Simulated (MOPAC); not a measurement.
# C2H3BrF2 (2-bromo-1,1-difluoroethane): PM6-ORG

What is the vertical ionisation energy of C2H3BrF2 (2-bromo-1,1-difluoroethane) at PM6-ORG? 

The results are computed with MOPAC 23.2.5.

12 further runs of the same task are left out: 1 that didn't finish, 11 set aside as unsound or not needed.

## Step 1: The system as given

C2H3BrF2: 8 atoms, total charge 0, spin state singlet. SMILES: `FC(F)CBr`. The shape was relaxed beforehand at PM6-ORG. This is one conformer, not always the lowest.

Bond lengths: F1–C2 1.350 Å, C2–F3 1.350 Å, C2–C4 1.524 Å, C4–Br5 1.947 Å, C2–H6 1.099 Å, C4–H7 1.102 Å, C4–H8 1.102 Å. Some angles: F1–C2–F3 103.1°, F1–C2–C4 111.4°, F3–C2–C4 111.4°, C2–C4–Br5 112.4°, F1–C2–H6 107.7°, F3–C2–H6 107.7°, C4–C2–H6 114.9°, C2–C4–H7 110.8°, C2–C4–H8 110.8°, Br5–C4–H7 106.6°.

## Step 2: Vibrational wavenumbers at PM6-ORG

File job.mop:

```
PM6-ORG FORCE THERMO(200,600,200) AUX(PRECISION=6) T=10M THREADS=1
frequencies of C2H3BrF2

F     -1.349784 1     0.744796 1     0.817280 1
C     -0.052895 1     0.392773 1     0.684529 1
F      0.107864 1    -0.545764 1     1.642004 1
C      0.229796 1    -0.174026 1    -0.702005 1
Br    -0.892606 1    -1.708826 1    -1.120309 1
H      0.559693 1     1.262127 1     0.962056 1
H      0.035042 1     0.580774 1    -1.481131 1
H      1.274396 1    -0.516712 1    -0.779905 1
```

Started as:

```console
$ mopac job.mop
```

job.out:

```text
MOPAC v23.2.5
PM6-ORG CALCULATION RESULTS
[...]
           Empirical Formula: C2 H3 F2 Br  =     8 atoms
      MOLECULAR POINT GROUP   :   Cs
[...]
 DIPOLE           X         Y         Z       TOTAL
 POINT-CHG.     1.948    -2.450    -1.002     3.287
 HYBRID        -0.208     0.262     0.119     0.355
 SUM            1.739    -2.189    -0.883     2.932
          GRADIENT NORM =   0.02032
[...]
          ZERO POINT ENERGY      29.817 KCAL/MOL
[...]
 FREQUENCY            54.13         C 4 -- Br5         +26.7% (750.3%)      0.0%
[...]
 FREQUENCY           147.17         C 2 -- C 4         +18.7% (157.4%)      0.1%
[...]
 FREQUENCY          1341.87         F 1 -- C 2         +27.4% ( 83.1%)     78.0%
[...]
 FREQUENCY          2775.58         C 4 -- H 8         +49.4% ( 71.5%)     92.1%
[...]
 FREQUENCY          2859.57         C 2 -- H 6         +97.3% (100.0%)    100.0%
[...]
 FREQUENCY          2884.09         C 4 -- H 8         +48.9% ( 70.6%)     97.1%
[...]
   TEMP. (K)   PARTITION FUNCTION   H.O.F.    ENTHALPY  HEAT CAPACITY ENTROPY
                                   KCAL/MOL   CAL/MOLE    CAL/K/MOL  CAL/K/MOL
 298.00  VIB.     0.1504D+02                  1711.9179    11.4996    11.1309
         ROT.     0.2078D+06                   888.2803     2.9808    27.3126
         INT.     0.3124D+07                  2600.1982    14.4804    38.4436
         TRA.     0.1687D+28                  1480.4672     4.9680    40.8222
         TOT.                     -111.515    4080.6654    19.4484    79.2658
 200.00  VIB.     0.5794D+01                   779.6168     7.5808     7.3892
         ROT.     0.1142D+06                   596.1613     2.9808    26.1240
[...]
           FORCE CONSTANT IN CARTESIAN COORDINATES (Millidynes/A)
    ATOM   CHEMICAL       X               Y               Z
   NUMBER   SYMBOL  FORCE CONSTANT  FORCE CONSTANT  FORCE CONSTANT
      1       F        7.886244        0.641800        0.643544
      2       C        8.951208        9.015480        7.517121
      3       F        1.017911        7.510133        0.643544
      4       C        6.985915        6.817820        5.805380
      5      Br        0.601271        0.806852        2.681487
      6       H        1.087163        1.302383        3.598109
      7       H        0.687450        4.204923        0.694241
      8       H        4.416185        0.476180        0.694248
[...]
 * JOB ENDED NORMALLY *
[...]
```

Run time: 0.18 s. Hardware: 1 thread of Arm Neoverse N1, shared host.

## Step 3: The doublet cation: a single-point energy at PM6-ORG

File run.mop:

```
pm6-org 1scf disp doublet uhf charge=1 threads=1 aux(precision=6)
C2H3BrF2

F     -1.349784 1     0.744796 1     0.817280 1
C     -0.052895 1     0.392773 1     0.684529 1
F      0.107864 1    -0.545764 1     1.642004 1
C      0.229796 1    -0.174026 1    -0.702005 1
Br    -0.892606 1    -1.708826 1    -1.120309 1
H      0.559693 1     1.262127 1     0.962056 1
H      0.035042 1     0.580774 1    -1.481131 1
H      1.274396 1    -0.516712 1    -0.779905 1
```

Started as:

```console
$ mopac run.mop
```

run.out:

```text
MOPAC v23.2.5
PM6-ORG CALCULATION RESULTS
[...]
           Empirical Formula: C2 H3 F2 Br  =     8 atoms
      MOLECULAR POINT GROUP   :   Cs
[...]
     SCF FIELD WAS ACHIEVED
[...]
                              SUM =        121.15402 KCAL/MOL = FINAL HEAT OF FORMATION
          TOTAL ENERGY            =      -1448.92439 EV
          ELECTRONIC ENERGY       =      -3832.60811 EV
          CORE-CORE REPULSION     =       2383.68372 EV
          COSMO AREA              =        115.17 SQUARE ANGSTROMS
          COSMO VOLUME            =        103.43 CUBIC ANGSTROMS
          IONIZATION POTENTIAL    =         16.889596 EV
          ALPHA SOMO LUMO (EV)    =        -17.592 -6.836
          BETA  SOMO LUMO (EV)    =        -16.890 -9.859
          NO. OF ALPHA ELECTRONS  =         16
          NO. OF BETA  ELECTRONS  =         15
          MOLECULAR WEIGHT        =        144.9465         POINT GROUP:  Cs
[...]
                             CARTESIAN COORDINATES
   1    F       -1.349784000     0.744796000     0.817280000
   2    C       -0.052895000     0.392773000     0.684529000
   3    F        0.107864000    -0.545764000     1.642004000
   4    C        0.229796000    -0.174026000    -0.702005000
   5   Br       -0.892606000    -1.708826000    -1.120309000
   6    H        0.559693000     1.262127000     0.962056000
   7    H        0.035042000     0.580774000    -1.481131000
   8    H        1.274396000    -0.516712000    -0.779905000
           Empirical Formula: C2 H3 F2 Br  =     8 atoms
      MOLECULAR POINT GROUP   :   Cs
[...]
              NET ATOMIC CHARGES AND DIPOLE CONTRIBUTIONS
  ATOM NO.   TYPE          CHARGE      No. of ELECS.   s-Pop       p-Pop       d-Pop
    1          F          -0.204334        7.2043     1.97971     5.22462
    2          C           0.425811        3.5742     1.05869     2.51550
    3          F          -0.204326        7.2043     1.97971     5.22461
    4          C          -0.219297        4.2193     1.08024     3.13906
    5         Br           0.782223        6.2178     1.98267     4.22907     0.00604
    6          H           0.110119        0.8899     0.88988
    7          H           0.154900        0.8451     0.84510
    8          H           0.154904        0.8451     0.84510
 DIPOLE           X         Y         Z       TOTAL
 POINT-CHG.     1.798    -0.646    -4.188     4.603
 HYBRID        -0.219    -0.314    -0.106     0.397
 SUM            1.579    -0.960    -4.294     4.675
[...]
                    (S**2)  =    0.756519
[...]
 * JOB ENDED NORMALLY *
[...]
```

Run time: 0.04 s. Hardware: 1 thread of Arm Neoverse N1, shared host.

## Step 4: What came out

At PM6-ORG:

```
                                          quantity            value
                 run 2, PM6-ORG: heat of formation  -111.5 kcal/mol
        run 2, PM6-ORG: lowest harmonic wavenumber          54 cm⁻¹
       run 2, PM6-ORG: highest harmonic wavenumber        2884 cm⁻¹
                 run 2, PM6-ORG: zero-point energy     124.8 kJ/mol
                      doublet cation: total energy     -53.24699 Eh
        doublet cation: HOMO energy (over α and β)        -16.89 eV
        doublet cation: LUMO energy (over α and β)         -9.86 eV
                 doublet cation: dispersion energy    -51.47 kJ/mol
                 doublet cation: heat of formation   121.2 kcal/mol
                              doublet cation: ⟨S²⟩            0.757
vertical ionisation energy (to the doublet cation)        10.089 eV
```

The vertical ionisation energy comes to 10.09 eV (233 kcal/mol). All 18 modes (run 2, PM6-ORG) are real, so the shape is a minimum at this level.
